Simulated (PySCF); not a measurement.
# C₇H₁₄O: magnetic properties

Computed with PySCF 2.14.0 and routines of our own; the level stands in each step. Atoms count from 0.

## (1) The starting structure

22 atoms, charge 0, multiplicity 1; geometry from: GFN2-xTB.

## (2) Magnetic properties: GIAO HF/pcSseg-1

What the job is given:

```
{"job": {"kind": "mag", "xc": "HF", "basis": "pcSseg-1", "isotopologues": 2}, "charge": 0, "multiplicity": 1}
C      2.792658    -0.861153    -0.620351
O      1.472725    -1.199570    -0.284880
C      0.552225    -0.175583    -0.555393
C      0.506905     1.009942     0.432408
C     -1.011701     0.806674     0.590229
C     -1.859883     1.874070    -0.079440
C     -0.910231    -0.521177    -0.194705
C     -1.072746    -1.770547     0.651410
H      2.888878    -0.659050    -1.695530
H      3.138456     0.020436    -0.067559
H      3.410902    -1.717479    -0.357106
H      0.663040     0.156445    -1.599324
H      0.815413     1.974840     0.034474
H      1.063256     0.797088     1.342981
H     -1.337350     0.675932     1.623941
H     -2.908736     1.584626    -0.069496
H     -1.550078     2.016274    -1.112589
H     -1.760036     2.823139     0.443854
H     -1.571490    -0.575901    -1.061840
H     -2.101375    -1.854728     0.996870
H     -0.411256    -1.732243     1.511809
H     -0.819985    -2.652649     0.069388
```

Method: GIAO HF/pcSseg-1 magnetisability, rotational g tensor and spin-rotation constants, non-relativistic, gas phase.

Started as:

```sh
OMP_NUM_THREADS=1 python excited_run.py task.json out
```

This one command runs all jobs of the session in turn.

Q: Estimate the wall time and peak memory of this first job on 1 thread of Arm Neoverse V2, shared host.

About 18 s, with a peak of 1 GiB.
